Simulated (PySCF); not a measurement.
# C₃H₁₃BOSSi: a tour of settings, part 2 of 2

PySCF 2.14.0. Atoms count from 0. The steps go on from the part before.

### Step 6. Spin-spin couplings: B97-D/6-31G*

Job settings and geometry (Å):

```
{"job": {"kind": "j", "xc": "B97-D", "basis": "6-31G*", "scf": {"conv": 1e-06}}, "charge": 0, "multiplicity": 1}
C     -2.072490     1.473242    -0.189104
C     -1.388687     0.217886     0.315119
S     -0.977873    -0.888488    -1.088759
C     -0.316730    -2.285293    -0.137811
B      0.865405    -0.068551    -1.701719
O      1.609432    -0.026472    -0.534380
Si     2.417829     0.774888     0.575310
H     -1.421025     2.007433    -0.875926
H     -2.307164     2.128243     0.647298
H     -2.994405     1.222945    -0.709174
H     -0.453262     0.452862     0.822977
H     -2.041883    -0.346285     0.980786
H      0.570292    -1.953887     0.394809
H     -1.077935    -2.648225     0.545732
H     -0.054608    -3.059155    -0.851742
H      1.202455    -0.900292    -2.480155
H      0.513096     0.973388    -2.153176
H      3.813811     0.903849     0.162835
H      2.265214    -0.069235     1.771557
H      1.843380     2.101825     0.851630
```

Level: B97-D/6-31G* indirect spin-spin coupling, non-relativistic, gas phase.

Output:

```text
final grid: 149552 points
cycle   1  E = -909.5454486270  dE =  4.073e-01  |g| = 9.454e-01  |ddm| = 3.912e+00
cycle   2  E = -908.5983262038  dE =  9.471e-01  |g| = 2.252e+00  |ddm| = 3.587e+00
cycle   3  E = -909.7281880972  dE = -1.130e+00  |g| = 2.487e-01  |ddm| = 3.044e+00
cycle   4  E = -909.7396723105  dE = -1.148e-02  |g| = 1.370e-01  |ddm| = 3.710e-01
cycle   5  E = -909.7440909662  dE = -4.419e-03  |g| = 2.885e-02  |ddm| = 1.440e-01
cycle   6  E = -909.7443166650  dE = -2.257e-04  |g| = 1.098e-02  |ddm| = 5.136e-02
cycle   7  E = -909.7443510573  dE = -3.439e-05  |g| = 1.681e-03  |ddm| = 1.329e-02
cycle   8  E = -909.7443517432  dE = -6.859e-07  |g| = 5.558e-04  |ddm| = 2.441e-03
converged SCF energy = -909.7443517432

Indirect spin-spin couplings (Hz)
  i      j    bonds     total        FC       PSO       DSO        SD
  0 C    1 C    1     46.411    46.632    -0.429     0.208         -
  0 C    2 S    2      3.917     3.999    -0.087     0.005         -
  0 C    3 C    3      3.303     3.388    -0.014    -0.071         -
  0 C    4 B    3      0.509     0.511    -0.005     0.017    -0.013
  0 C    7 H    1    139.730   138.153     0.814     0.763         -
  0 C    8 H    1    137.567   135.912     0.946     0.709         -
  0 C    9 H    1    137.647   136.001     0.905     0.741         -
  0 C   10 H    2     -2.526    -2.580     0.133    -0.080         -
  0 C   11 H    2     -3.159    -3.171     0.158    -0.145         -
  0 C   12 H    4     -0.335    -0.233     0.108    -0.211         -
  0 C   13 H    4     -0.245    -0.148     0.094    -0.191         -
  0 C   14 H    4      1.069     1.250     0.163    -0.344         -
  0 C   15 H    4      0.329     0.427     0.108    -0.206         -
  0 C   16 H    4      1.668     1.579    -0.100     0.189         -
  0 C   19 H    6      0.276     0.182    -0.036     0.129         -
  1 C    2 S    1     -6.155    -6.595     0.392     0.048         -
  1 C    3 C    2      0.547     0.600    -0.080     0.027         -
  1 C    4 B    2      0.150     0.069     0.031     0.039     0.011
  1 C    5 O    3     -1.082    -1.125     0.079    -0.036         -
  1 C    6 Si   4     -0.358    -0.370     0.010    -0.012     0.015
  1 C    7 H    2     -4.667    -4.708     0.085    -0.044         -
  1 C    8 H    2     -0.206    -0.347     0.233    -0.092         -
  1 C    9 H    2     -4.414    -4.414     0.078    -0.078         -
  1 C   10 H    1    149.973   148.618     0.215     1.140         -
  1 C   11 H    1    148.687   147.250     0.392     1.045         -
  1 C   12 H    3      1.754     1.638    -0.057     0.173         -
  1 C   13 H    3      1.666     1.557    -0.049     0.158         -
  1 C   14 H    3      7.814     8.050     0.177    -0.413         -
  1 C   15 H    3      3.859     4.042     0.106    -0.289         -
  1 C   16 H    3      1.450     1.362    -0.021     0.109         -
  1 C   18 H    5      0.382     0.347    -0.086     0.120         -
  1 C   19 H    5      0.829     0.762    -0.100     0.167         -
  2 S    3 C    1     -6.059    -6.580     0.481     0.040         -
  2 S    4 B    1     -0.131    -0.384    -0.448     0.057     0.644
  2 S    6 Si   3     -0.069    -0.112     0.008     0.009     0.027
  2 S    7 H    3      1.239     1.093     0.116     0.030         -
  2 S    8 H    3      7.636     7.711     0.027    -0.102         -
  2 S    9 H    3      1.404     1.295     0.083     0.026         -
  2 S   10 H    2     -0.791    -0.859     0.061     0.007         -
  2 S   11 H    2     -0.047    -0.027    -0.011    -0.010         -
  2 S   12 H    2     -0.663    -0.737     0.086    -0.012         -
  2 S   13 H    2     -0.172    -0.205     0.063    -0.030         -
  2 S   14 H    2      3.748     3.521     0.246    -0.019         -
  2 S   15 H    2      4.672     4.661    -0.032     0.042         -
  2 S   16 H    2      3.744     3.735    -0.034     0.044         -
  2 S   17 H    4      0.527     0.585     0.018    -0.075         -
  2 S   18 H    4      0.154     0.206    -0.032    -0.021         -
  3 C    4 B    2      0.433     0.399     0.006     0.033    -0.004
  3 C    5 O    3     -2.051    -2.104     0.092    -0.039         -
  3 C    7 H    4     -0.397    -0.224     0.120    -0.294         -
  3 C    8 H    4      0.892     1.006     0.148    -0.262         -
  3 C    9 H    4     -0.274    -0.117     0.103    -0.260         -
  3 C   10 H    3      1.199     1.079    -0.038     0.158         -
  3 C   11 H    3      1.822     1.686    -0.032     0.168         -
  3 C   12 H    1    151.358   150.092     0.363     0.904         -
  3 C   13 H    1    144.854   143.424     0.611     0.819         -
  3 C   14 H    1    144.653   143.276     0.568     0.809         -
  3 C   15 H    3      2.548     2.442     0.013     0.093         -
  3 C   16 H    3      3.745     3.920     0.133    -0.308         -
  3 C   18 H    5      0.289     0.226    -0.070     0.133         -
  4 B    5 O    1    -28.206   -30.331     2.234    -0.187     0.079
  4 B    6 Si   2     -9.305    -9.314     0.012     0.114    -0.117
  4 B    7 H    4      0.357     0.205    -0.227     0.405    -0.026
  4 B    9 H    4     -0.160    -0.057     0.053    -0.140    -0.016
  4 B   10 H    3      1.159     1.014    -0.152     0.308    -0.011
  4 B   11 H    3      1.080     1.317     0.195    -0.425    -0.008
  4 B   12 H    3      1.316     1.196    -0.134     0.261    -0.007
  4 B   13 H    3      1.745     2.000     0.200    -0.445    -0.010
  4 B   14 H    3      0.154     0.151    -0.049     0.064    -0.013
  4 B   15 H    1    153.900   153.213    -1.019     1.266     0.439
  4 B   16 H    1    148.396   147.708    -1.026     1.296     0.418
  4 B   17 H    3      0.611     0.771     0.176    -0.351     0.015
  4 B   18 H    3      1.566     1.797     0.258    -0.518     0.028
  4 B   19 H    3     -0.152    -0.013     0.073    -0.210    -0.002
  5 O    6 Si   1     11.353    16.422    -5.253     0.058     0.126
  5 O   12 H    4      0.259     0.488     0.164    -0.394         -
  5 O   15 H    2     -4.822    -4.965     0.192    -0.049         -
  5 O   16 H    2     -0.019    -0.205     0.220    -0.034         -
  5 O   17 H    2     -5.066    -5.173    -0.043     0.150         -
  5 O   18 H    2     -8.047    -8.138     0.030     0.061         -
  5 O   19 H    2     -2.342    -2.508    -0.007     0.173         -
  6 Si  10 H    5     -0.257    -0.263     0.257    -0.312     0.061
  6 Si  12 H    5     -0.199    -0.277     0.162    -0.128     0.045
  6 Si  15 H    3     -3.673    -3.713    -0.144     0.269    -0.085
  6 Si  16 H    3     -2.138    -2.245     0.025     0.114    -0.032
  6 Si  17 H    1   -211.255  -211.269     1.079    -0.294    -0.772
  6 Si  18 H    1   -201.348  -201.448     1.085    -0.324    -0.661
  6 Si  19 H    1   -192.497  -192.479     0.999    -0.313    -0.703
  7 H    8 H    2    -15.417   -14.454     1.436    -2.399         -
  7 H    9 H    2    -13.997   -13.110     1.399    -2.287         -
  7 H   10 H    3      3.371     3.344    -0.069     0.096         -
  7 H   11 H    3     11.815    12.844     1.574    -2.603         -
  7 H   12 H    5     -0.376     0.010     0.336    -0.721         -
  7 H   13 H    5     -0.528     0.057     0.561    -1.147         -
  7 H   14 H    5     -0.753    -0.086     0.543    -1.210         -
  7 H   15 H    5     -0.182    -0.007     0.165    -0.340         -
  7 H   16 H    5      1.270     0.101    -1.315     2.484         -
  7 H   17 H    7     -0.385     0.010     0.094    -0.488         -
  7 H   18 H    7     -0.240     0.029     0.117    -0.386         -
  7 H   19 H    7      0.759     0.174    -0.484     1.069         -
  8 H    9 H    2    -14.863   -13.851     1.498    -2.510         -
  8 H   10 H    3      2.661     2.728     0.042    -0.109         -
  8 H   11 H    3      2.777     2.966     0.176    -0.365         -
  8 H   12 H    5     -0.460    -0.144     0.423    -0.739         -
  8 H   13 H    5     -0.379    -0.084     0.399    -0.694         -
  8 H   14 H    5      0.249     0.846     0.673    -1.269         -
  8 H   15 H    5     -0.435     0.065     0.602    -1.103         -
  8 H   17 H    7     -0.491    -0.006     0.236    -0.721         -
  8 H   19 H    7      0.374     0.021    -0.212     0.565         -
  9 H   10 H    3     11.508    12.473     1.525    -2.491         -
  9 H   11 H    3      3.229     3.353     0.098    -0.222         -
  9 H   12 H    5     -0.473     0.105     0.549    -1.128         -
  9 H   13 H    5     -0.286     0.006     0.203    -0.495         -
  9 H   14 H    5     -0.708    -0.091     0.471    -1.088         -
  9 H   15 H    5     -0.315     0.132     0.367    -0.814         -
  9 H   17 H    7     -0.500     0.016     0.398    -0.915         -
  9 H   18 H    7     -0.244     0.094     0.413    -0.750         -
 10 H   11 H    2    -11.634   -11.192     1.128    -1.571         -
 10 H   12 H    4      1.022     0.123    -1.141     2.041         -
 10 H   14 H    4     -1.100    -0.439     0.650    -1.311         -
 10 H   15 H    4     -0.897    -0.455     0.453    -0.895         -
 10 H   17 H    6     -0.819     0.120     0.108    -1.047         -
 10 H   18 H    6      1.083     0.137    -0.926     1.872         -
 10 H   19 H    6      1.177     0.121    -0.998     2.054         -
 11 H   13 H    4      0.925     0.051    -1.077     1.951         -
 11 H   14 H    4     -0.817    -0.164     0.631    -1.285         -
 11 H   15 H    4      0.189     0.999     0.694    -1.503         -
 11 H   16 H    4     -1.145    -0.510     0.690    -1.325         -
 11 H   17 H    6     -0.566     0.110     0.411    -1.086         -
 12 H   13 H    2    -11.107   -10.314     1.372    -2.166         -
 12 H   14 H    2    -14.284   -13.541     1.301    -2.044         -
 12 H   16 H    4     -0.675    -0.227     0.497    -0.945         -
 12 H   17 H    6     -0.276     0.106     0.049    -0.431         -
 12 H   18 H    6      1.566     0.374    -0.940     2.132         -
 12 H   19 H    6     -0.317     0.055     0.047    -0.419         -
 13 H   14 H    2    -14.207   -13.330     1.485    -2.362         -
 13 H   15 H    4     -0.737    -0.111     0.659    -1.285         -
 13 H   16 H    4      0.963     1.785     0.719    -1.541         -
 13 H   17 H    6     -0.547     0.007     0.389    -0.943         -
 13 H   19 H    6     -0.363     0.028     0.303    -0.694         -
 14 H   15 H    4      0.940     0.475    -0.580     1.045         -
 14 H   16 H    4     -0.724    -0.136     0.495    -1.083         -
 14 H   17 H    6     -0.371     0.001     0.274    -0.646         -
 14 H   19 H    6     -0.561     0.005     0.446    -1.012         -
 15 H   16 H    2     -5.976    -5.619     0.493    -0.850         -
 15 H   17 H    4     -0.289    -0.036     0.253    -0.505         -
 15 H   18 H    4     -0.923    -0.358     0.542    -1.107         -
 16 H   17 H    4     -0.565    -0.153     0.230    -0.641         -
 16 H   18 H    4     -0.875    -0.039     0.566    -1.402         -
 16 H   19 H    4      0.936     0.760    -0.219     0.394         -
 17 H   18 H    2      5.551     7.515     0.166    -2.130         -
 17 H   19 H    2      8.167    10.007     0.142    -1.981         -
 18 H   19 H    2      5.393     7.070     0.076    -1.753         -
```

Run time: 68 s. Hardware: 1 thread, shared host.

The basis is not made for couplings: without tight functions at the nuclei these values are rough.

Couplings of 1 Hz or more, nine at most for each number of bonds, with means over like pairs (isotopes 11B, 13C, 1H, 17O, 33S, 29Si):

```csv
pair,bonds,J (Hz),Fermi contact (Hz),dihedral (°)
Si6–H17,1,-201.7,-201.7,–
B4–H15,1,153.9,153.2,–
C1–H10,1,150.0,148.6,–
C1–H11,1,148.7,147.2,–
B4–H16,1,148.4,147.7,–
C3–H12,1,147.0,145.6,–
C0–H7,1,138.3,136.7,–
C0–C1,1,46.4,46.6,–
B4–O5,1,-28.2,-30.3,–
H7–H8,2,-14.8,-13.8,–
H12–H13,2,-13.2,-12.4,–
H10–H11,2,-11.6,-11.2,–
B4–Si6,2,-9.3,-9.3,–
H17–H18,2,6.4,8.2,–
H15–H16,2,-6.0,-5.6,–
O5–H17,2,-5.2,-5.3,–
O5–H15,2,-4.8,-5.0,–
S2–H15,2,4.7,4.7,–
H7–H11,3,5.9,6.4,–
H7–H10,3,5.8,6.2,–
C1–H15,3,3.9,4.0,171
C3–H16,3,3.7,3.9,-169
C1–H12,3,3.7,3.7,–
Si6–H15,3,-3.7,-3.7,133
S2–H7,3,3.4,3.4,–
C0–C3,3,3.3,3.4,-176
C3–H15,3,2.5,2.4,71
C0–H16,4,1.7,1.6,–
H11–H16,4,-1.1,-0.5,–
```

The spin-dipole term was solved for some atoms only; pairs without it lack that part.

The response was solved for the nuclei of B, C, H, Si alone, so couplings that need other nuclei can be missing.

Quadrupole couplings from the field gradients of the same density:

```csv
atom,isotope,eQq/h (MHz),η
S2,33S,33.6,0.66
O5,17O,-5.985,0.23
B4,11B,2.489,0.67
```

Shifts (PBE0/pcSseg-1, scaled to CDCl3 for protons on carbon, raw for the others) and these couplings together give the proton spectrum at 500 MHz below. Couplings to quadrupolar nuclei are left out.

1H NMR δ 5.26 (s, 3H), 3.54 (br, 1H), 3.48 (br, 1H), 2.62 (dq, J = 11.6, 5.8 Hz, 1H), 2.11 (dq, J = 11.6, 5.9 Hz, 1H), 2.11 (s, 3H), 1.38 (t, J = 5.9 Hz, 3H).

### Step 7. Results

The summary covers parts 1 to 2.

| quantity | value |
| --- | --- |
| 13C shifts against TMS (PBE0/pcSseg-1) | 36.7, 22.2, 12.8 ppm |
| 1H shifts against TMS (PBE0/pcSseg-1, means over atoms taken as alike) | 5.26, 3.54, 3.48, 2.67, 2.13, 2.12, 1.35 ppm |
| 33S shifts against CS2 (PBE0/pcSseg-1) | 15 ppm |
| 11B shifts against BF3·OEt2 (PBE0/pcSseg-1) | -5.7 ppm |
| 17O shifts against H2O (PBE0/pcSseg-1) | 22.1 ppm |
| 29Si shifts against TMS (PBE0/pcSseg-1) | -49.7 ppm |
| lowest singlet (PBE0/def2-SVPD) | 6.11 eV (203 nm), f = 0.004 |
| brightest single state of those computed | state 5, 6.96 eV, f = 0.051 |
| lowest triplet | 5.72 eV |
| largest coupling of the table (B97-D/6-31G*) | 1J(Si,H) Si6–H17, -201.7 Hz |
| property runs in this session | 5, of which 1 failed and 1 gave unsound results |

**Reading.** Single values in the summary come from the first run of each kind that ended normally (PBE0/pcSseg-1; PBE0/def2-SVPD; B97-D/6-31G*), which need not be the best level. At PBE0/pcSseg-1: The widest tensor belongs to S2: span 230 ppm, with a paramagnetic part of -571 ppm. The lowest singlet, at 6.11 eV, is HOMO→LUMO 0.48, HOMO−1→LUMO 0.46 and is weak; of the 6 states computed, the strongest absorption comes from state 5 at 6.96 eV. The lowest triplet lies 0.38 eV below the lowest singlet (triplets in Tamm-Dancoff, singlets in full TDDFT). Of the pairs tabulated at B97-D/6-31G*, Si6–H17 (mean over like pairs) couples most strongly (-201.7 Hz; Fermi contact -201.7 Hz). Couplings across rotatable bonds belong to this one conformer; where others are populated, the observed values are averages. Couplings from bases without tight functions are rough.
